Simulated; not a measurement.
# WF2: magnetic states

This session on WF2 sets out to relax the cell, then find which magnetic order is lowest.

Program: an electronic-structure code. Level of theory: DFT PBE, scalar-relativistic, plane waves, PAW for the base; runs at other levels say so in their headings and inputs. These are calculated values, not measurements.

3 further runs of the same task are left out: 3 that didn't finish.

### 1 Starting point

The structure is trigonal, space group P-3m1 (No. 164). Conventional cell: a = 2.831 Å, b = 2.831 Å, c = 4.429 Å, α = 90.00°, β = 90.00°, γ = 120.00°. W (site symmetry -3m) has 6 F at 1.98 Å as nearest neighbours. Around F (site symmetry 3m) lie 3 W at 1.98 Å.

Coordinates:

```xyz
3
Lattice="2.8314 0.0000 0.0000 -1.4157 2.4521 0.0000 0.0000 0.0000 4.4289" Properties=species:S:1:pos:R:3 pbc="T T T"
W     0.0000    0.0000    0.0000
F     0.0000    1.6347    1.1172
F     1.4157    0.8174    3.3117
```

The structure is invented: a known structure type filled with these elements, not a reported compound.

### 2 Quick check of gap, pressure and forces

input.yaml reads:

```yaml
crystal:
  lattice:
    - [2.8314, 0.0, 0.0]
    - [-1.4157, 2.4520643283, 0.0]
    - [0.0, 0.0, 4.4288900107]
  atoms:
    - { symbol: W, position: [0.0, 0.0, 0.0], spin: 1.0 }
    - { symbol: F, position: [0.3333333333, 0.6666666667, 0.2522516935] }
    - { symbol: F, position: [0.6666666667, 0.3333333333, 0.7477483065] }
basis:
  ecutwfc: 420
kpoints:
  mp_grid: { grid: [6, 6, 4] }
hamiltonian:
  xc: pbe
scf:
  occupations: { method: gaussian, width: 0.1 }
  lower_state_search: "off"
output:
  forces: true
  stress: true
  eigenvalues: true
  populations: true
magnetization:
  spin_polarized: true
```

Launch:

```
$ dft run input.yaml --threads 1 --pin off --max-ram 2560MiB --backend cpu --events-out ev --progress --plain --runs-dir out
```

Standard output (excerpt; [...] marks lines left out):

```text
[...]
SCF converged after 16 iterations
Magnetization: 0.0000 μB (14.0000 up, 14.0000 down)
Absolute magnetization: 0.0000 μB (∫|ρ↑−ρ↓|, with the PAW one-centre terms)
Spin contamination: 0.0000 ħ² per cell (⟨S²⟩ above its minimum at these occupations)
Per-site moments (μB) at R_I (Å): [(4.029041400778472e-7, 0.8167500000411897), (7.306882864893841e-8, 0.8167500000411897), (7.306882862057305e-8, 0.8167500000411897)]
Free energy (F): -11996.546545 eV
[...]
E sigma→0 (E₀):  -11996.545235 eV
Entropy (-TS):   -0.002620 eV (-0.873 meV/atom)
Fermi energy:    17.646600 eV
[...]
--- Forces (eV/Å), atoms counted from 1 ---
  atom   1  W      0.00000000    -0.00000000     0.00000000
  atom   2  F      0.00000000    -0.00000000     7.61405125
  atom   3  F     -0.00000000     0.00000000    -7.61405125
[...]
--- Stress (GPa, compression-positive) ---
       59.662400       0.000000       0.000000
        0.000000      59.662400       0.000000
        0.000000      -0.000000      95.614729
  P = ⅓ Tr σ = 71.6465 GPa (716.465 kbar)
--- Band table (eV; the first three rows and the last of 48) ---
  k-point 0 ↑: bands = ["-57.6205", "-22.5436", "-21.6555", "-21.6555", "-12.2010", "-10.5224", "4.6858", "6.0639", "6.0639", "8.2387", "8.2387", "8.5568", "16.0486", "16.4225", "16.4225", "17.0499", "20.4893", "20.4893", "22.9361"]
[...]
--- Löwdin populations: 3 sites ---
  site symbol       q [e]    m [muB]
     0      W     13.2498     0.0000
     1      F      7.3205     0.0000
     2      F      7.3205     0.0000
  spilling = 0.003901 (of n_electrons = 28.000000)
```

Wall time 9.9 s (1 thread of AMD EPYC, shared host); peak memory 0.33 GiB.

By site:

```tsv
atom	Löwdin electrons
W1	13.25
F2	7.32
F3	7.32
```

The probe gives pressure 71.6 GPa, largest force 7.61 eV/Å, gap on this mesh none (metal). With stress or forces this large, a rough relaxation on a coarse mesh goes ahead of the careful one.

### 3 A loose first relaxation

input.yaml reads:

```yaml
crystal:
  lattice:
    - [2.8314, 0.0, 0.0]
    - [-1.4157, 2.4520643283, 0.0]
    - [0.0, 0.0, 4.4288900107]
  atoms:
    - { symbol: W, position: [0.0, 0.0, 0.0] }
    - { symbol: F, position: [0.3333333333, 0.6666666667, 0.2522516935] }
    - { symbol: F, position: [0.6666666667, 0.3333333333, 0.7477483065] }
basis:
  ecutwfc: 420
kpoints:
  mp_grid: { grid: [12, 12, 4] }
hamiltonian:
  xc: pbe
scf:
  occupations: { method: gaussian, width: 0.1 }
output:
  forces: true
  stress: true
  eigenvalues: true
relax:
  adjacent_minimum: "off"
  f_tol: 0.05
  max_steps: 80
  cell: { stress_tol: 0.5 }
```

Launch:

```
$ dft run input.yaml --threads 1 --pin off --max-ram 2560MiB --backend cpu --events-out ev --progress --plain --runs-dir out
```

Standard output:

```text
Warning: RAYON_NUM_THREADS=1 ignored (pool sized by the plan → 1); use --threads N
Engine: dft, x86_64-unknown-linux-gnu
Pseudopotentials: kind: paw
Pseudopotential: W, paw, valence charge 14, recommended cutoff 420 eV (normal), W.paw
Pseudopotential: F, paw, valence charge 7, recommended cutoff 420 eV (normal), F.paw
Functional definition: PBE
  parameter kappa = 0.804
  parameter beta = 0.06672455060314922
  exchange = pbe_x(kappa = kappa, mu = beta*pi^2/3)
  correlation = pbe_c(beta = beta)
Crystal: 3 atoms, lattice volume = 30.749 Å³
Basis set: ecut = 420 eV, 603 PW (Γ), exchange–correlation on 40×40×60 points (8 copies of the dense FFT grid, shifted against one another)
Bands: 18, of which v1, the nominal top of the filled ones, is band 14 counted from 1 (13 counted from 0)
Symmetry: 12 space group operations
Space group: P-3m1 (ITA 164), of the structure as read, at distance tolerance 3.1e-5 Å
k-points: 69 of 576
Non-local potential: W, projectors of the file, l = 0: 3, l = 1: 2, l = 2: 2, l = 3: 1
Non-local potential: F, projectors of the file, l = 0: 2, l = 1: 2, l = 2: 1
PAW form: soft (Blöchl's): semilocal exchange-correlation on the pseudo side does not see the compensation charge
PAW one-centre angular grid: W, 590 points (default); XC on 64 Gauss nodes
PAW one-centre angular grid: F, 110 points (default); XC on 64 Gauss nodes
Initial density: superposition of atomic densities (neutral atoms: chi_scale 0, normalization atom), corrected by the library's trained network
Initial wavefunctions: pseudopotential atomic-orbital guess
Functional: x = pbe(κ = 0.804, μ = 0.2195149727645171), c = pbe(β = 0.06672455060314922)
SCF iter   1: F=—  HF=-11996.558236 eV  |F-HF|=—  |Δ(HF+E_count)|=         —  Δρ=1.39e-2  dr2=3.70e-2  ethr=1.77e-3  ⟨swp⟩=5.7  Hψ=6433  notcnv=0
preconditioner: auto → LDOS  [metal: Δε(μ)=0.007 eV  Ē_g=15.748 eV  σ=0.100 eV  W_gap=0.04  n_scr=8 (ndim 8)  ℏωp=29.9 eV  f_vac=0.056  D(μ)=2.20/eV (n_scr^D=22)  β→1.0]
SCF iter   2: F=—  HF=-11996.554309 eV  |F-HF|=—  |Δ(HF+E_count)|=   3.93e-3  Δρ=7.57e-3  dr2=1.22e-2  ethr=1.32e-4  ⟨swp⟩=2.0  Hψ=2654  notcnv=0  defer=12
SCF iter   3: F=—  HF=-11996.551631 eV  |F-HF|=—  |Δ(HF+E_count)|=   2.68e-3  Δρ=1.51e-3  dr2=8.80e-4  ethr=4.37e-5  ⟨swp⟩=2.0  Hψ=1946  notcnv=0  defer=12
SCF iter   4: F=—  HF=-11996.551569 eV  |F-HF|=—  |Δ(HF+E_count)|=   6.19e-5  Δρ=3.74e-4  dr2=6.44e-5  ethr=3.14e-6  ⟨swp⟩=2.3  Hψ=1710  notcnv=0  defer=12
SCF iter   5: F=—  HF=-11996.551416 eV  |F-HF|=—  |Δ(HF+E_count)|=   1.54e-4  Δρ=1.28e-4  dr2=6.00e-6  ethr=2.30e-7  ⟨swp⟩=2.0  Hψ=1788  notcnv=0  defer=12
SCF iter   6: F=—  HF=-11996.551416 eV  |F-HF|=—  |Δ(HF+E_count)|=   3.20e-7  Δρ=2.38e-5  dr2=1.12e-7  ethr=2.14e-8  ⟨swp⟩=2.0  Hψ=1792  notcnv=0  defer=12
SCF iter   7: F=-11996.551416 eV  HF=-11996.551416 eV  |F-HF|=1.21e-9  |Δ(HF+E_count)|=   6.52e-9  Δρ=6.39e-6  dr2=6.10e-9  ethr=3.57e-10  ⟨swp⟩=7.0  Hψ=5925  notcnv=0
SCF 1 converged in 7 iterations: F = -11996.551416 eV  dr2 = 6.10e-9
relax step   1: F+E_penalty+E_count = -11996.55141589 eV  Δ(F+E_penalty+E_count) = +0.000e0 eV  max|allowed force component| = 7.857e0 eV/Å  Δτ_max = 0.0000 Å  P = +72.295 GPa  Ω = 30.749 Å³  (7 SCF iters, dr2 threshold 1.00e-7 eV, accepted)
Crystal: 3 atoms, lattice volume = 32.753 Å³
Basis set: ecut = 420 eV, 627 PW (Γ), exchange–correlation on 40×40×60 points (8 copies of the dense FFT grid, shifted against one another)
Initial density: handed on by an earlier stage of this run
Initial wavefunctions: those handed on with the density
iter 1 solved again at ethr=1.94e-3 eV; its pass at ethr=3.10e-3 eV (dr2=5.42e-1 eV) is discarded
SCF iter   1: F=—  HF=-11999.086711 eV  |F-HF|=—  |Δ(HF+E_count)|=         —  Δρ=4.69e-2  dr2=5.44e-1  ethr=1.94e-3  ⟨swp⟩=1.0  Hψ=7469  notcnv=0
preconditioner: auto → LDOS  [metal: Δε(μ)=0.015 eV  Ē_g=14.043 eV  σ=0.100 eV  W_gap=0.08  n_scr=8 (ndim 8)  ℏωp=29.0 eV  f_vac=0.058  D(μ)=1.32/eV (n_scr^D=8)  β→1.0]
SCF iter   2: F=—  HF=-11998.979421 eV  |F-HF|=—  |Δ(HF+E_count)|=   1.07e-1  Δρ=3.08e-2  dr2=2.41e-1  ethr=1.94e-3  ⟨swp⟩=2.9  Hψ=2637  notcnv=0
SCF iter   3: F=—  HF=-11998.903068 eV  |F-HF|=—  |Δ(HF+E_count)|=   7.64e-2  Δρ=3.37e-3  dr2=2.94e-3  ethr=8.59e-4  ⟨swp⟩=2.8  Hψ=2858  notcnv=0  defer=12
SCF iter   4: F=—  HF=-11998.902957 eV  |F-HF|=—  |Δ(HF+E_count)|=   1.11e-4  Δρ=1.57e-3  dr2=4.22e-4  ethr=1.05e-5  ⟨swp⟩=2.1  Hψ=1938  notcnv=0  defer=12
SCF iter   5: F=—  HF=-11998.902867 eV  |F-HF|=—  |Δ(HF+E_count)|=   9.03e-5  Δρ=2.67e-4  dr2=7.50e-6  ethr=1.51e-6  ⟨swp⟩=2.3  Hψ=1927  notcnv=0  defer=12
SCF iter   6: F=—  HF=-11998.902661 eV  |F-HF|=—  |Δ(HF+E_count)|=   2.06e-4  Δρ=4.54e-5  dr2=2.15e-7  ethr=1.07e-9  ⟨swp⟩=5.7  Hψ=6944  notcnv=0
SCF iter   7: F=-11998.902661 eV  HF=-11998.902661 eV  |F-HF|=1.96e-9  |Δ(HF+E_count)|=   4.00e-7  Δρ=6.53e-6  dr2=1.41e-8  ethr=7.68e-10  ⟨swp⟩=3.2  Hψ=4862  notcnv=0
SCF 2 converged in 7 iterations: F = -11998.902661 eV  dr2 = 1.41e-8
relax step   2: F+E_penalty+E_count = -11998.90266116 eV  Δ(F+E_penalty+E_count) = -2.351e0 eV  max|allowed force component| = 2.381e0 eV/Å  Δτ_max = 0.1561 Å  P = +17.915 GPa  Ω = 32.753 Å³  energy of the carried Pulay correction = -8.482e-3 eV  (7 SCF iters, dr2 threshold 3.00e-7 eV, accepted)
Crystal: 3 atoms, lattice volume = 32.949 Å³
Basis set: ecut = 420 eV, 665 PW (Γ), exchange–correlation on 40×40×60 points (8 copies of the dense FFT grid, shifted against one another)
iter 1 solved again at ethr=6.17e-4 eV; its pass at ethr=3.10e-3 eV (dr2=1.73e-1 eV) is discarded
SCF iter   1: F=—  HF=-11999.395036 eV  |F-HF|=—  |Δ(HF+E_count)|=         —  Δρ=2.63e-2  dr2=1.73e-1  ethr=6.17e-4  ⟨swp⟩=1.0  Hψ=7739  notcnv=0
preconditioner: auto → LDOS  [metal: Δε(μ)=0.007 eV  Ē_g=13.294 eV  σ=0.100 eV  W_gap=0.04  n_scr=10 (ndim 8)  ℏωp=28.9 eV  f_vac=0.042  D(μ)=1.04/eV (n_scr^D=2)  β→1.0]
SCF iter   2: F=—  HF=-11999.365149 eV  |F-HF|=—  |Δ(HF+E_count)|=   2.99e-2  Δρ=1.64e-2  dr2=7.39e-2  ethr=6.17e-4  ⟨swp⟩=2.6  Hψ=2521  notcnv=0
SCF iter   3: F=—  HF=-11999.339664 eV  |F-HF|=—  |Δ(HF+E_count)|=   2.55e-2  Δρ=1.34e-3  dr2=3.24e-4  ethr=2.64e-4  ⟨swp⟩=2.9  Hψ=2948  notcnv=0  defer=7
SCF iter   4: F=—  HF=-11999.339699 eV  |F-HF|=—  |Δ(HF+E_count)|=   3.54e-5  Δρ=3.06e-4  dr2=1.68e-5  ethr=1.16e-6  ⟨swp⟩=2.0  Hψ=1981  notcnv=0  defer=7
SCF iter   5: F=—  HF=-11999.340201 eV  |F-HF|=—  |Δ(HF+E_count)|=   5.02e-4  Δρ=1.43e-4  dr2=3.60e-6  ethr=6.00e-8  ⟨swp⟩=2.0  Hψ=1914  notcnv=0  defer=7
SCF iter   6: F=-11999.340200 eV  HF=-11999.340200 eV  |F-HF|=3.54e-8  |Δ(HF+E_count)|=   2.51e-7  Δρ=2.88e-5  dr2=8.47e-8  ethr=1.07e-9  ⟨swp⟩=4.6  Hψ=5569  notcnv=0
SCF 3 converged in 6 iterations: F = -11999.340200 eV  dr2 = 8.47e-8
relax step   3: F+E_penalty+E_count = -11999.34020040 eV  Δ(F+E_penalty+E_count) = -4.375e-1 eV  max|allowed force component| = 1.876e-1 eV/Å  Δτ_max = 0.0671 Å  P = +7.455 GPa  Ω = 32.949 Å³  energy of the carried Pulay correction = -9.284e-3 eV  (6 SCF iters, dr2 threshold 3.00e-7 eV, accepted)
[... from here on, the SCF cycles and remarks between the steps are left out ...]
relax step   4: F+E_penalty+E_count = -11999.41420452 eV  Δ(F+E_penalty+E_count) = -7.400e-2 eV  max|allowed force component| = 8.704e-2 eV/Å  Δτ_max = 0.0268 Å  P = +0.686 GPa  Ω = 34.278 Å³  energy of the carried Pulay correction = -1.459e-2 eV  (6 SCF iters, dr2 threshold 3.00e-7 eV, accepted)
relax step   5: F+E_penalty+E_count = -11999.41625607 eV  Δ(F+E_penalty+E_count) = -2.052e-3 eV  max|allowed force component| = 2.167e-2 eV/Å  Δτ_max = 0.0125 Å  P = -0.255 GPa  Ω = 34.602 Å³  energy of the carried Pulay correction = -1.585e-2 eV  (5 SCF iters, dr2 threshold 3.00e-7 eV, accepted)
relax step   6: F+E_penalty+E_count = -11999.53051672 eV  Δ(F+E_penalty+E_count) = -1.143e-1 eV  max|allowed force component| = 1.980e-2 eV/Å  Δτ_max = 0.0000 Å  P = +4.095 GPa  Ω = 34.602 Å³  stress off target by 9.45e0 GPa  SCF on the basis re-selected at this cell (its energy is not comparable with the rows above)  (6 SCF iters)
relax step   7: F+E_penalty+E_count = -11999.57987457 eV  Δ(F+E_penalty+E_count) = -4.936e-2 eV  max|allowed force component| = 1.233e-2 eV/Å  Δτ_max = 0.0349 Å  P = +2.778 GPa  Ω = 35.656 Å³  energy of the carried Pulay correction = -5.396e-3 eV  (6 SCF iters, dr2 threshold 3.00e-7 eV, accepted)
relax step   8: F+E_penalty+E_count = -11999.59825881 eV  Δ(F+E_penalty+E_count) = -1.838e-2 eV  max|allowed force component| = 2.117e-2 eV/Å  Δτ_max = 0.0445 Å  P = +0.900 GPa  Ω = 37.120 Å³  energy of the carried Pulay correction = -1.555e-2 eV  (6 SCF iters, dr2 threshold 3.00e-7 eV, accepted)
relax step   9: F+E_penalty+E_count = -11999.59609271 eV  Δ(F+E_penalty+E_count) = +2.166e-3 eV  max|allowed force component| = 4.659e-3 eV/Å  Δτ_max = 0.0113 Å  P = +0.112 GPa  Ω = 37.575 Å³  energy of the carried Pulay correction = -1.946e-2 eV  (5 SCF iters, dr2 threshold 3.00e-7 eV, accepted)
relax step  10: F+E_penalty+E_count = -11999.63148453 eV  Δ(F+E_penalty+E_count) = -3.539e-2 eV  max|allowed force component| = 3.168e-3 eV/Å  Δτ_max = 0.0000 Å  P = +0.833 GPa  Ω = 37.575 Å³  stress off target by 2.38e0 GPa  SCF on the basis re-selected at this cell (its energy is not comparable with the rows above)  (6 SCF iters)
relax step  11: F+E_penalty+E_count = -11999.63727451 eV  Δ(F+E_penalty+E_count) = -5.790e-3 eV  max|allowed force component| = 1.750e-2 eV/Å  Δτ_max = 0.0249 Å  P = +0.496 GPa  Ω = 38.399 Å³  energy of the carried Pulay correction = -3.787e-3 eV  (6 SCF iters, dr2 threshold 3.00e-7 eV, accepted)
relax step  12: F+E_penalty+E_count = -11999.63537467 eV  Δ(F+E_penalty+E_count) = +1.900e-3 eV  max|allowed force component| = 3.080e-2 eV/Å  Δτ_max = 0.0273 Å  P = +0.079 GPa  Ω = 39.314 Å³  energy of the carried Pulay correction = -8.905e-3 eV  (6 SCF iters, dr2 threshold 3.00e-7 eV, accepted)
relax step  13: F+E_penalty+E_count = -11999.64799776 eV  Δ(F+E_penalty+E_count) = -1.262e-2 eV  max|allowed force component| = 2.969e-2 eV/Å  Δτ_max = 0.0000 Å  P = +0.312 GPa  Ω = 39.314 Å³  stress off target by 1.23e0 GPa  SCF on the basis re-selected at this cell (its energy is not comparable with the rows above)  (5 SCF iters)
relax step  14: F+E_penalty+E_count = -11999.64789851 eV  Δ(F+E_penalty+E_count) = +9.925e-5 eV  max|allowed force component| = 8.569e-3 eV/Å  Δτ_max = 0.0198 Å  P = +0.501 GPa  Ω = 39.953 Å³  energy of the carried Pulay correction = -2.848e-3 eV  (6 SCF iters, dr2 threshold 3.00e-7 eV, accepted)
relax step  15: F+E_penalty+E_count = -11999.64522768 eV  Δ(F+E_penalty+E_count) = +2.671e-3 eV  max|allowed force component| = 3.585e-3 eV/Å  Δτ_max = 0.0156 Å  P = -0.015 GPa  Ω = 40.592 Å³  energy of the carried Pulay correction = -6.085e-3 eV  (6 SCF iters, dr2 threshold 3.00e-7 eV, accepted)
Basis set: ecut = 420 eV, 801 PW (Γ), exchange–correlation on 40×40×90 points (8 copies of the dense FFT grid, shifted against one another)
iter 1 solved again at ethr=8.22e-8 eV; its pass at ethr=3.10e-3 eV (dr2=2.30e-5 eV) is discarded
SCF iter   1: F=—  HF=-11999.652554 eV  |F-HF|=—  |Δ(HF+E_count)|=         —  Δρ=5.43e-4  dr2=1.63e-5  ethr=8.22e-8  ⟨swp⟩=3.8  Hψ=10264  notcnv=0
preconditioner: auto → LDOS  [insulator: Δε(μ)=0.137 eV  Ē_g=12.884 eV  σ=0.100 eV  W_gap=0.53  n_scr=4 (ndim 8)  ℏωp=26.1 eV  f_vac=0.206  D(μ)=1.15/eV (n_scr^D=4)  ε∞_Penn≈5.1  β→1.0]
SCF iter   2: F=—  HF=-11999.652965 eV  |F-HF|=—  |Δ(HF+E_count)|=   4.10e-4  Δρ=2.57e-4  dr2=1.43e-5  ethr=5.82e-8  ⟨swp⟩=2.0  Hψ=1933  notcnv=0
SCF iter   3: F=—  HF=-11999.652961 eV  |F-HF|=—  |Δ(HF+E_count)|=   3.29e-6  Δρ=7.57e-5  dr2=1.33e-6  ethr=5.10e-8  ⟨swp⟩=2.0  Hψ=1872  notcnv=0
SCF iter   4: F=—  HF=-11999.652962 eV  |F-HF|=—  |Δ(HF+E_count)|=   4.68e-7  Δρ=1.21e-5  dr2=2.74e-8  ethr=4.74e-9  ⟨swp⟩=2.0  Hψ=1680  notcnv=0
SCF iter   5: F=-11999.652962 eV  HF=-11999.652962 eV  |F-HF|=8.79e-10  |Δ(HF+E_count)|=   3.44e-8  Δρ=1.28e-6  dr2=3.26e-10  ethr=1.07e-11  ⟨swp⟩=4.7  Hψ=6253  notcnv=0
SCF 16 converged in 5 iterations: F = -11999.652962 eV  dr2 = 3.26e-10
relax step  16: F+E_penalty+E_count = -11999.65296179 eV  Δ(F+E_penalty+E_count) = -7.734e-3 eV  max|allowed force component| = 2.668e-3 eV/Å  Δτ_max = 0.0000 Å  P = +0.110 GPa  Ω = 40.592 Å³  stress off target by 3.88e-1 GPa  SCF on the basis re-selected at this cell (its energy is not comparable with the rows above)  (5 SCF iters)
basis re-selected at this cell: Δ(F+E_penalty+E_count) = -7.734e-3 eV, ΔP = +0.125 GPa vs the last step (what re-selecting the basis moved, of the pressure what is left beyond the Pulay correction that the steps carried, after the strain that the cell walked since its last selection, with what the two solves' SCF thresholds leave and, on support functions, any second-order correction that the steps lacked; it is no measure of the basis error at this ecutwfc). The dense FFT grid was sized anew with the basis: this SCF ran on 20×20×45 points, the steps before it on 20×20×40, so part of this shift can come from that change (see relax.cell in the input reference). This SCF's stress stands 3.88e-1 GPa from its target on what of the cell is left free (relax.cell.stress_tol is 5.00e-1 GPa) and its largest allowed force component is 2.67e-3 eV/Å (relax.f_tol is 5.00e-2 eV/Å): within both
SCF converged after 5 iterations
Free energy (F): -11999.652962 eV
Harris-Foulkes:  -11999.652962 eV  (|F-HF|=8.79e-10)
Internal energy: -11999.647213 eV  (E = F + TS)
E sigma→0 (E₀):  -11999.650087 eV
Entropy (-TS):   -0.005749 eV (-1.916 meV/atom)
Fermi energy:    11.949182 eV
--- Per-component energies (eV) ---
  E_band       = -281.236205
  E_kinetic    = 863.194018
  E_local      = -2737.880348  (includes V_loc(G=0)·N_el)
  E_nonlocal   = 148.743449
  E_hartree    = 1071.489949
  E_xc         = -424.897529
  E_vxc        = -441.258306  (∫ρ·V_xc dr)
  E_paw        = -8963.357611  (= ΣΔE_a)
  E_vpaw       = -257.018469  (= ΣTr[D̂ρ^β])
  E_aug_tail   = 0.004009  (compensation charges beyond the density's cutoff)
  E_ewald      = -1956.943150
  E_smearing   = -0.005749  (= −TS)
  E_closure    = 0.000000  (closes the sum)
  Σ components = -11999.652962   (vs F -11999.652962, Δ=0.00e0)
--- Forces (eV/Å), atoms counted from 1 ---
  atom   1  W      0.00000000     0.00000000     0.00000000
  atom   2  F     -0.00000000    -0.00000000     0.00266787
  atom   3  F      0.00000000     0.00000000    -0.00266787
  max |Σ_I F_I| component: 6.58e-31 eV/Å
--- Stress (GPa, compression-positive) ---
       -0.029153       0.000000      -0.000000
        0.000000      -0.029153       0.000000
       -0.000000      -0.000000       0.388449
  P = ⅓ Tr σ = 0.1100 GPa (1.100 kbar)
--- Band table (eV; the first three rows and the last of 69) ---
  k-point 0: bands = ["-64.1040", "-28.8971", "-27.6176", "-27.6176", "-15.3634", "-14.8599", "1.3202", "3.9154", "4.0731", "4.0731", "4.7947", "4.7947", "7.2522", "10.3102", "10.3102", "11.5426", "13.1746", "13.1746"]
  k-point 1: bands = ["-64.1040", "-28.8972", "-27.6176", "-27.6176", "-15.3453", "-14.8796", "1.4275", "3.6811", "4.0781", "4.0781", "4.7885", "4.7885", "7.3833", "10.3106", "10.3106", "11.7499", "13.1780", "13.1780"]
  k-point 2: bands = ["-64.1040", "-28.8973", "-27.6176", "-27.6176", "-15.3257", "-14.9009", "1.5535", "3.4399", "4.0827", "4.0827", "4.7821", "4.7821", "7.4992", "10.3108", "10.3108", "12.0053", "13.1812", "13.1812"]
  k-point 68: bands = ["-63.9965", "-28.6303", "-28.4183", "-28.4183", "-14.6902", "-14.6902", "2.5411", "2.5411", "2.6166", "3.3390", "3.3390", "3.4906", "10.1017", "10.1017", "12.4841", "13.0395", "13.0395", "19.7513"]
--- Relaxed structure (12 steps of the walk, 12 accepted, 4 SCFs on fresh bases) ---
  F+E_penalty+E_count = -11999.65296179 eV   max|allowed force component| = 2.668e-3 eV/Å   (the final SCF, on the basis selected at the relaxed cell)
  cell:  # Å, volume = 40.5923 Å³
    - [2.787636762397393, 3.035897013671683e-32, 1.2575255511483266e-16]
    - [-1.3938183811986966, 2.414164252759548, -6.287627755741634e-17]
    - [1.9670277430432786e-16, 4.285913796573577e-32, 6.031717471433634]
  atoms:
    - { symbol: W, position: [6.749747163124525e-34, -6.572539139703164e-35, -1.3056119191534015e-19] }
    - { symbol: F, position: [0.33333333333333326, 0.6666666666666665, 0.2535265507618513] }
    - { symbol: F, position: [0.6666666666666666, 0.33333333333333326, 0.7464734492381487] }
```

Wall time 1.7 min (1 thread of AMD EPYC, shared host); peak memory 0.41 GiB.

Step by step:

| step | energy from step 1 (eV/cell) | largest force component (eV/Å) | pressure (GPa) | volume (Å³) |
| --- | --- | --- | --- | --- |
| 1 | 0.0000 | 7.8569 | 72.29 | 30.75 |
| 2 | -2.3512 | 2.3812 | 17.92 | 32.75 |
| 3 | -2.7888 | 0.1876 | 7.46 | 32.95 |
| 4 | -2.8628 | 0.0870 | 0.69 | 34.28 |
| 5 | -2.8648 | 0.0217 | -0.25 | 34.60 |
| 6 | -2.9791 | 0.0198 | 4.09 | 34.60 |
| 7 | -3.0285 | 0.0123 | 2.78 | 35.66 |
| 8 | -3.0468 | 0.0212 | 0.90 | 37.12 |
| 9 | -3.0447 | 0.0047 | 0.11 | 37.57 |
| 10 | -3.0801 | 0.0032 | 0.83 | 37.57 |
| 11 | -3.0859 | 0.0175 | 0.50 | 38.40 |
| 12 | -3.0840 | 0.0308 | 0.08 | 39.31 |
| 13 | -3.0966 | 0.0297 | 0.31 | 39.31 |
| 14 | -3.0965 | 0.0086 | 0.50 | 39.95 |
| 15 | -3.0938 | 0.0036 | -0.02 | 40.59 |
| 16 | -3.1015 | 0.0027 | 0.11 | 40.59 |

Step 1 is the start. Steps 6, 10, 13, 16 each repeat the geometry before them on a plane-wave basis chosen anew, so the energy can jump there without any move. The walk judges its steps with a correction for the finite basis (Pulay term) that this column leaves out, so accepted steps can climb here and lower ones be refused.

|  | before | after | change |
| --- | --- | --- | --- |
| a (Å) | 2.831 | 2.788 | -1.5 % |
| b (Å) | 2.831 | 2.788 | -1.5 % |
| c (Å) | 4.429 | 6.032 | +36.2 % |
| volume (Å³/atom) | 10.25 | 13.53 | +32.0 % |
| shortest distance (Å) | 1.980 | 2.220 | +12.1 % |
| space group (0.01 Å) | P-3m1 | P-3m1 | same |

The end holds layers, chains or molecules that no bond joins, and this functional has no dispersion term, so the space between them comes out too large.

The run keeps the 12 symmetry operations of the start, so it could not have lowered the symmetry.

(Continued in part 2 of 3.)
